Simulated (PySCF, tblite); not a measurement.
# C₃H₈B₂F₃N: geometry, infrared bands and NMR shifts

Wanted: the infrared bands and NMR shifts of C₃H₈B₂F₃N (`B[C@@H](BN)CC(F)(F)F`), by calculation.

Programs: tblite 0.8.0 and PySCF 2.14.0, with density-fitted response routines of our own. Each step states its level of theory. These are calculated values for one molecule in the gas phase, unless marked as measured. Atoms are numbered from 0 throughout.

### Step 1. The molecule as given

17 atoms, charge 0, multiplicity 1; geometry from: force field or distance geometry start.

Bonds of the start (Å): B0–C1 1.60, C1–B2 1.60, B2–N3 1.50, C1–C4 1.50, C4–C5 1.51, C5–F6 1.39, C5–F7 1.39, C5–F8 1.37, B0–H9 1.21, B0–H10 1.20, C1–H11 1.10, B2–H12 1.18, N3–H13 1.04, N3–H14 1.03, C4–H15 1.11, C4–H16 1.11.

### Step 2. Optimising the geometry with GFN2-xTB

What the job is given:

```
{"job": {"kind": "relax", "xc": "GFN2-xTB", "basis": "xTB"}, "charge": 0, "multiplicity": 1}
B      0.389100    -1.789100     0.532900
C      0.005600    -0.237300     0.548100
B      1.270700     0.494400    -0.112200
N      2.668900     0.108500     0.262900
C     -1.226700    -0.116700    -0.305400
C     -1.744400     1.299500    -0.420000
F     -0.815700     2.184300    -0.963100
F     -2.818500     1.248400    -1.295800
F     -2.179800     1.697600     0.816500
H      0.071900    -2.383200     1.533700
H      0.080400    -2.376000    -0.469500
H     -0.186100     0.148800     1.562300
H      1.106400     0.855100    -1.222800
H      3.354600     0.885900     0.286100
H      3.009700    -0.723300    -0.244100
H     -2.020400    -0.721100     0.183300
H     -0.972800    -0.564100    -1.286100
```

Command:

```console
OMP_NUM_THREADS=1 python probes_run.py task.json out
```

The driver reads the jobs from task.json and runs them one after another.

The log of the run:

```text
step      E/eV     max force
  0    -817.46135    2.579
  1    -817.84001    1.864
  2    -818.18593    1.026
  3    -818.26017    0.730
  4    -818.34743    0.731
  5    -818.38996    0.695
  6    -818.45987    0.648
  7    -818.50795    0.656
  8    -818.58058    0.718
  9    -818.67698    1.049
 10    -818.80356    1.371
 11    -818.94270    0.936
 12    -819.04862    0.675
 13    -819.10652    1.061
 14    -819.07399    2.154
 15    -819.22531    0.690
 16    -819.27225    0.420
 17    -819.32674    0.517
 18    -819.34294    0.492
 19    -819.39763    0.328
 20    -819.41420    0.360
 21    -819.43012    0.300
 22    -819.44396    0.268
 23    -819.45698    0.260
 24    -819.46958    0.310
 25    -819.47941    0.280
 26    -819.48781    0.230
 27    -819.49436    0.218
 28    -819.50238    0.234
 29    -819.51205    0.249
 30    -819.52370    0.375
 31    -819.53354    0.312
 32    -819.54314    0.318
 33    -819.55292    0.281
 34    -819.56256    0.241
 35    -819.56996    0.274
 36    -819.57531    0.217
 37    -819.57995    0.216
 38    -819.58453    0.192
 39    -819.58937    0.157
 40    -819.59261    0.169
 41    -819.59609    0.186
 42    -819.59954    0.137
 43    -819.60300    0.128
 44    -819.60553    0.130
 45    -819.60737    0.128
 46    -819.60895    0.110
 47    -819.61083    0.106
 48    -819.61278    0.111
 49    -819.61430    0.070
 50    -819.61528    0.074
 51    -819.61613    0.084
 52    -819.61722    0.085
 53    -819.61881    0.095
 54    -819.62095    0.107
 55    -819.62395    0.134
 56    -819.62811    0.162
 57    -819.63316    0.193
 58    -819.63824    0.149
 59    -819.64273    0.160
 60    -819.64554    0.204
 61    -819.64904    0.179
 62    -819.65268    0.131
 63    -819.65515    0.098
 64    -819.65689    0.110
 65    -819.65846    0.096
 66    -819.66042    0.101
 67    -819.66240    0.089
 68    -819.66448    0.104
 69    -819.66652    0.180
 70    -819.66861    0.141
 71    -819.67165    0.138
 72    -819.67528    0.134
 73    -819.67812    0.121
 74    -819.68151    0.146
 75    -819.68407    0.116
 76    -819.68657    0.189
 77    -819.68874    0.132
 78    -819.69176    0.112
 79    -819.69435    0.183
 80    -819.69630    0.111
 81    -819.69730    0.103
 82    -819.69814    0.183
 83    -819.69918    0.067
 84    -819.70113    0.150
 85    -819.70318    0.223
 86    -819.70445    0.185
 87    -819.70550    0.084
 88    -819.70645    0.093
 89    -819.70735    0.093
 90    -819.70814    0.098
 91    -819.70871    0.054
 92    -819.70917    0.050
 93    -819.70976    0.053
 94    -819.71079    0.092
 95    -819.71179    0.130
 96    -819.71263    0.103
 97    -819.71334    0.081
 98    -819.71408    0.054
 99    -819.71500    0.053
100    -819.71577    0.079
101    -819.71641    0.080
102    -819.71709    0.087
103    -819.71788    0.072
104    -819.71856    0.055
105    -819.71892    0.038
106    -819.71910    0.051
107    -819.71924    0.034
108    -819.71947    0.027
109    -819.71961    0.020
110    -819.71970    0.018
111    -819.71975    0.016
112    -819.71978    0.014
113    -819.71982    0.013
114    -819.71986    0.014
115    -819.71989    0.016
116    -819.71993    0.022
117    -819.71998    0.024
118    -819.72006    0.023
119    -819.72015    0.027
120    -819.72028    0.038
121    -819.72045    0.042
122    -819.72066    0.042
123    -819.72090    0.042
124    -819.72111    0.035
125    -819.72128    0.029
126    -819.72143    0.031
127    -819.72157    0.030
128    -819.72168    0.023
129    -819.72175    0.018
130    -819.72178    0.013
131    -819.72180    0.012
132    -819.72182    0.013
133    -819.72185    0.017
134    -819.72188    0.020
135    -819.72193    0.021
136    -819.72199    0.023
137    -819.72206    0.026
138    -819.72214    0.028
139    -819.72223    0.031
140    -819.72231    0.032
141    -819.72240    0.028
142    -819.72247    0.021
143    -819.72253    0.018
144    -819.72257    0.024
145    -819.72261    0.020
146    -819.72265    0.016
147    -819.72268    0.010
148    -819.72269    0.010
```

The steps of the relaxation: (not every step is listed)

```tsv
step	energy from step 0 (eV)	largest force (eV/Å)
0	0.0000	2.5791
1	-0.3787	1.8642
2	-0.7246	1.0264
3	-0.7988	0.7303
4	-0.8861	0.7305
5	-0.9286	0.6950
6	-0.9985	0.6480
7	-1.0466	0.6558
8	-1.1192	0.7183
21	-1.9688	0.2999
34	-2.1012	0.2409
47	-2.1495	0.1058
60	-2.1842	0.2041
73	-2.2168	0.1213
86	-2.2431	0.1849
99	-2.2536	0.0526
112	-2.2584	0.0140
125	-2.2599	0.0287
138	-2.2608	0.0279
143	-2.2612	0.0183
144	-2.2612	0.0239
145	-2.2613	0.0205
146	-2.2613	0.0161
147	-2.2613	0.0105
148	-2.2613	0.0099
```

Distances of close pairs at the start and the end, largest changes first:

```tsv
bond	before (Å)	after (Å)	change (Å)
B2–N3	1.498	1.375	-0.123
C5–F6	1.393	1.343	-0.050
B0–C1	1.599	1.559	-0.040
C5–F7	1.387	1.348	-0.039
B0–H9	1.206	1.169	-0.037
B0–H10	1.202	1.169	-0.033
C1–C4	1.504	1.536	+0.032
N3–H13	1.037	1.006	-0.031
```

The final coordinates are the input of the step that follows.

### Step 3. Infrared spectrum with GFN2-xTB

What the job is given:

```
{"job": {"kind": "ir", "xc": "GFN2-xTB", "basis": "xTB"}, "charge": 0, "multiplicity": 1}
B      0.256544    -2.088728     0.300720
C     -0.023689    -0.555596     0.303351
B      1.282294     0.077445    -0.407476
N      2.297681     0.583909     0.369667
C     -1.317759    -0.135136    -0.409611
C     -1.564601     1.351412    -0.286474
F     -0.620748     2.107482    -0.869617
F     -2.732189     1.719471    -0.850418
F     -1.629430     1.761441     0.993438
H      1.035318    -2.529731     1.052758
H     -0.268477    -2.793755    -0.470239
H     -0.054383    -0.169832     1.325550
H      1.382942     0.097333    -1.573028
H      3.138872     0.992315    -0.002207
H      2.274595     0.597547     1.376282
H     -2.188750    -0.630083     0.026723
H     -1.275216    -0.373466    -1.472645
```

The log of the run:

```text
mode    cm-1     km/mol
  1      30.3      1.63
  2      46.7      4.96
  3      97.7      1.50
  4     154.3      1.86
  5     192.7      4.33
  6     233.6      2.63
  7     262.7      0.56
  8     309.8      0.71
  9     336.3      1.48
 10     354.8      7.23
 11     428.0      3.92
 12     475.5      8.31
 13     503.0      8.54
 14     540.7      9.65
 15     596.7     21.11
 16     643.0    214.86
 17     745.8     14.49
 18     786.5      2.17
 19     812.5     15.62
 20     833.9     77.37
 21     843.1     31.59
 22     869.6      8.71
 23     946.8    201.39
 24     993.8    111.38
 25    1040.5    140.59
 26    1052.6    222.83
 27    1073.0     97.44
 28    1080.7     15.55
 29    1113.2     24.56
 30    1182.4    144.97
 31    1195.7    112.29
 32    1206.4    161.50
 33    1273.2     22.04
 34    1324.0     40.34
 35    1383.9    140.79
 36    1444.4      6.90
 37    1541.5    126.77
 38    2639.0    119.71
 39    2643.4    116.37
 40    2673.5    145.81
 41    2955.7     34.26
 42    2977.7     17.66
 43    3009.7     14.23
 44    3479.5      2.47
 45    3515.2      0.06
```

The strongest bands and the atoms that carry them (share of the mass-weighted mode):

```tsv
cm⁻¹	km/mol	atoms
643	214.9	H13 37 %, H14 36 %, N3 22 %
947	201.4	H12 16 %, C1 15 %, C5 11 %
1040	140.6	C5 41 %, H16 11 %
1053	222.8	C5 51 %, H15 10 %
1182	145.0	C5 35 %, H16 35 %
1206	161.5	H10 29 %, H9 29 %, B0 19 %
1384	140.8	B2 49 %, N3 14 %, H13 10 %
2674	145.8	H9 49 %, H10 39 %, B0 11 %
```

### Step 4. Shielding tensors: PBE0/pcSseg-1

Settings changed since step 3:

```diff
@@ -1,2 +1,2 @@
-{"job": {"kind": "ir", "xc": "GFN2-xTB", "basis": "xTB"}, "charge": 0, "multiplicity": 1}
+{"job": {"kind": "nmr", "xc": "PBE0", "basis": "pcSseg-1"}, "charge": 0, "multiplicity": 1}
 B      0.256544    -2.088728     0.300720
```

Method: GIAO PBE0/pcSseg-1 NMR shielding, non-relativistic, gas phase.

The log of the run:

```text
coarse grid: 14712 points
cycle   1  E = -522.3300019454  dE =  1.115e+00  |g| = 9.295e-01  |ddm| = 3.499e+00
cycle   2  E = -522.2097732750  dE =  1.202e-01  |g| = 1.316e+00  |ddm| = 1.160e+00
cycle   3  E = -522.4857494949  dE = -2.760e-01  |g| = 7.390e-02  |ddm| = 6.699e-01
cycle   4  E = -522.4866269979  dE = -8.775e-04  |g| = 4.125e-02  |ddm| = 9.179e-02
cycle   5  E = -522.4870118327  dE = -3.848e-04  |g| = 7.339e-03  |ddm| = 3.883e-02
cycle   6  E = -522.4870239476  dE = -1.211e-05  |g| = 2.203e-03  |ddm| = 7.075e-03
cycle   7  E = -522.4870249388  dE = -9.912e-07  |g| = 6.286e-04  |ddm| = 1.654e-03
final grid: 144824 points
cycle   8  E = -522.5534669889  dE = -6.143e-05  |g| = 9.503e-03  |ddm| = 3.088e-02
cycle   9  E = -522.5534552571  dE =  1.173e-05  |g| = 1.257e-02  |ddm| = 1.610e-02
cycle  10  E = -522.5534872401  dE = -3.198e-05  |g| = 9.070e-04  |ddm| = 8.285e-03
cycle  11  E = -522.5534874114  dE = -1.713e-07  |g| = 2.775e-04  |ddm| = 9.307e-04
cycle  12  E = -522.5534874256  dE = -1.422e-08  |g| = 9.798e-05  |ddm| = 2.607e-04
cycle  13  E = -522.5534874278  dE = -2.169e-09  |g| = 2.027e-05  |ddm| = 7.810e-05
cycle  14  E = -522.5534874279  dE = -6.764e-11  |g| = 8.203e-06  |ddm| = 1.621e-05
converged SCF energy = -522.5534874279

GIAO shielding tensors (ppm)
atom      isotropic    diamagn.    paramagn.     s11        s22        s33       span
  0 B       13.728     192.342    -178.614    -64.548    -20.731    126.462    191.010
  1 C      136.147     256.093    -119.946     78.424    145.877    184.140    105.716
  2 B       61.696     195.591    -133.894     25.790     42.200    117.099     91.310
  3 N      146.212     316.819    -170.607     45.606    183.216    209.815    164.208
  4 C      146.486     251.390    -104.904    125.323    145.281    168.855     43.532
  5 C       49.551     242.055    -192.504     43.799     46.814     58.039     14.240
  6 F      259.083     476.020    -216.936    172.624    265.208    339.418    166.794
  7 F      250.209     469.480    -219.271    158.257    247.210    345.160    186.903
  8 F      258.282     475.587    -217.306    165.874    264.103    344.868    178.994
  9 H       24.023      29.996      -5.973     16.155     27.191     28.723     12.569
 10 H       23.964      30.017      -6.053     15.614     27.513     28.764     13.150
 11 H       29.128      35.178      -6.050     24.922     30.429     32.033      7.112
 12 H       27.052      31.361      -4.309     25.254     26.401     29.502      4.248
 13 H       27.193      29.193      -2.001     22.669     23.642     35.266     12.597
 14 H       27.218      32.080      -4.862     23.143     25.631     32.881      9.738
 15 H       29.149      30.444      -1.295     25.084     28.259     34.104      9.020
 16 H       28.771      31.222      -2.452     25.619     27.321     33.372      7.752
```

Wall time 32 s (1 thread of Arm Neoverse V2, shared host); peak memory 0.85 GiB.

Shifts follow as δ = σ(reference) − σ, with reference shieldings (ppm) from runs at the same level and on the same kind of geometry: 1H TMS 31.72, 13C TMS 186.9, 19F CFCl3 170.9, 15N NH3 267.7, 11B BF3·OEt2 100.1. The references are single molecules in the gas phase, so shifts against H2O, NH3, PH3, H3PO4 or CFCl3 are not on the usual liquid scales and can be off by tens of ppm. Atoms listed in one row are averaged.

```tsv
atoms	environment	σ (ppm)	δ (ppm)	δ scaled to CDCl3
C5	CF3 carbon	49.6	137.4	132.2
C1	sp3 CH bonded to 2 B	136.1	50.8	47.6
C4	sp3 CH2	146.5	40.4	37.6
H9, H10	hydrogen on a boron bonded to C	23.99	7.72	–
H12	hydrogen on a boron bonded to C, N	27.05	4.66	–
H13, H14	hydrogen on a nitrogen bonded to B	27.21	4.51	–
H16	hydrogen on an sp3 CH2	28.77	2.95	2.88
H11	hydrogen on an sp3 CH bonded to 2 B	29.13	2.59	2.55
H15	hydrogen on an sp3 CH2	29.15	2.57	2.53
B0	boron bonded to C, 2 H	13.7	86.3	–
B2	boron bonded to C, N, H	61.7	38.4	–
N3	nitrogen bonded to B, 2 H	146.2	121.5	–
F6, F7, F8	fluorine of a CF3 group	255.9	-84.9	–
```

The scaled column applies a straight-line fit of computed shieldings to shifts measured in CDCl3, and one for carbons that bear F (root-mean-square error 0.16 ppm for H, 1.9 ppm for C).

Charges from the same density, by scheme (e):

```tsv
atoms	Mulliken	IAO	Hirshfeld	ESP fit
B0	0.20	0.06	0.15	0.28
C1	-0.66	-0.38	-0.16	-0.01
B2	0.30	0.13	0.13	0.35
N3	-0.42	-0.51	-0.22	-0.91
C4	-0.24	-0.29	-0.09	-0.51
C5	0.80	0.81	0.26	0.62
F6, F7, F8	-0.28	-0.29	-0.10	-0.21
```

Mayer bond orders: B0–C1 1.01, C1–B2 0.87, B2–N3 1.41, C1–C4 1.01, C4–C5 1.04, C5–F6 0.98, C5–F7 0.99, C5–F8 0.98.

### Step 5. Outcome

| quantity | value |
| --- | --- |
| strongest single infrared mode (GFN2-xTB) | 1053 cm⁻¹, 223 km/mol |
| zero-point energy (GFN2-xTB) | 74.1 kcal/mol |
| 13C shifts against TMS (PBE0/pcSseg-1) | 137.4, 50.8, 40.4 ppm |
| 1H shifts against TMS (PBE0/pcSseg-1, means over atoms taken as alike) | 7.72, 4.66, 4.51, 2.95, 2.59, 2.57 ppm |
| 11B shifts against BF3·OEt2 (PBE0/pcSseg-1) | 86.3, 38.4 ppm |
| 15N shifts against NH3 (PBE0/pcSseg-1) | 121.5 ppm |
| 19F shifts against CFCl3 (PBE0/pcSseg-1, means over atoms taken as alike) | -84.9 ppm |

**Reading.** The optimisation took 148 steps and gained 2.261 eV; among the close pairs (by a distance rule), B2–N3 changed most, from 1.498 to 1.375 Å. All 45 modes are real, so the xTB geometry is a minimum. The strongest single mode, at 1053 cm⁻¹, moves mainly C5. GFN2-xTB is a fitted tight-binding method: band positions and strengths are rough. Its intensities can rank the bands wrongly. At PBE0/pcSseg-1: Shielding is most anisotropic at B0 (span 191 ppm, paramagnetic term -179 ppm).
